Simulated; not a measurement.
# LaS: the cost of one run

Program: an electronic-structure code. Level of theory: DFT PBE, scalar-relativistic, plane waves, PAW. These are calculated values, not measurements.

1 further run of the same task is left out (set aside as unsound or not needed).

### 1 The system as given

The structure is cubic, space group Fm-3m (No. 225). The conventional cell has a = 5.883 Å, b = 5.883 Å, c = 5.883 Å, α = 90.00°, β = 90.00°, γ = 90.00°. La (site symmetry m-3m) is surrounded by 6 S at 2.94 Å. S (site symmetry m-3m) has 6 La at 2.94 Å as nearest neighbours.

Coordinates:

```cif
data_structure
_symmetry_space_group_name_H-M 'P 1'
_symmetry_Int_Tables_number 1
_cell_length_a 4.1600
_cell_length_b 4.1600
_cell_length_c 4.1600
_cell_angle_alpha 60.000
_cell_angle_beta 60.000
_cell_angle_gamma 60.000
_cell_volume 50.91
loop_
_atom_site_label
_atom_site_type_symbol
_atom_site_fract_x
_atom_site_fract_y
_atom_site_fract_z
_atom_site_occupancy
La1 La 0.00000 0.00000 0.00000 1
S1 S 0.50000 0.50000 0.50000 1
```

This cell was relaxed beforehand with the same method: volume 25.45 Å³/atom, gap on the mesh none (metal).

The bulk reference comes from a run made before at the same settings: -3578.2517 eV/atom.

### 2 Cutting the (111) slab

Miller indices refer to the conventional cell of the relaxed bulk, Fm-3m (No. 225): a = 5.883 Å, b = 5.883 Å, c = 5.883 Å, α = 90.00°, β = 90.00°, γ = 90.00°.

The slab is a (111) slab, 5.1 Å thick as cut, with 15 Å of vacuum; its outer planes are La (top) and S (bottom).

The slab as cut. Its planes from the bottom up:

```csv
plane,atoms per cell,height over the lowest (Å)
1,S,0.00
2,La,1.70
3,S,3.40
4,La,5.09
```

### 3 The slab as cut, atoms at the bulk's places

The cell repeats along c, and a dipole correction in the vacuum removes the field between the copies.

Input file input.yaml:

```yaml
crystal:
  lattice:
    - [4.1600002032, 0.0, 0.0]
    - [-2.0800001016, 3.6026658557, 0.0]
    - [0.0, 0.0, 20.0949389138]
  atoms:
    - { symbol: S, position: [0.3333333333, 0.6666666667, 0.3732283055] }
    - { symbol: La, position: [0.6666666667, 0.3333333333, 0.4577427685] }
    - { symbol: S, position: [0.0, 0.0, 0.5422572315] }
    - { symbol: La, position: [0.3333333333, 0.6666666667, 0.6267716945] }
basis:
  ecutwfc: 420
kpoints:
  mp_grid: { grid: [9, 9, 1] }
hamiltonian:
  xc: pbe
scf:
  occupations: { method: gaussian, width: 0.1 }
output:
  forces: true
  stress: true
  eigenvalues: true
  write_density: true
  write_potential: true
  elf: true
  volumetric_format: npy
efield:
  axis: 3
  dipole_correction: true
```

Run with:

```bash
dft run input.yaml --threads 1 --pin off --max-ram 2560MiB --backend cpu --events-out ev --progress --plain --runs-dir out
```

**Question.** How long does this run take on 1 thread of AMD EPYC (Zen 3), shared host, and how much memory does it need?

About 27 s, with a peak of 0.46 GiB.
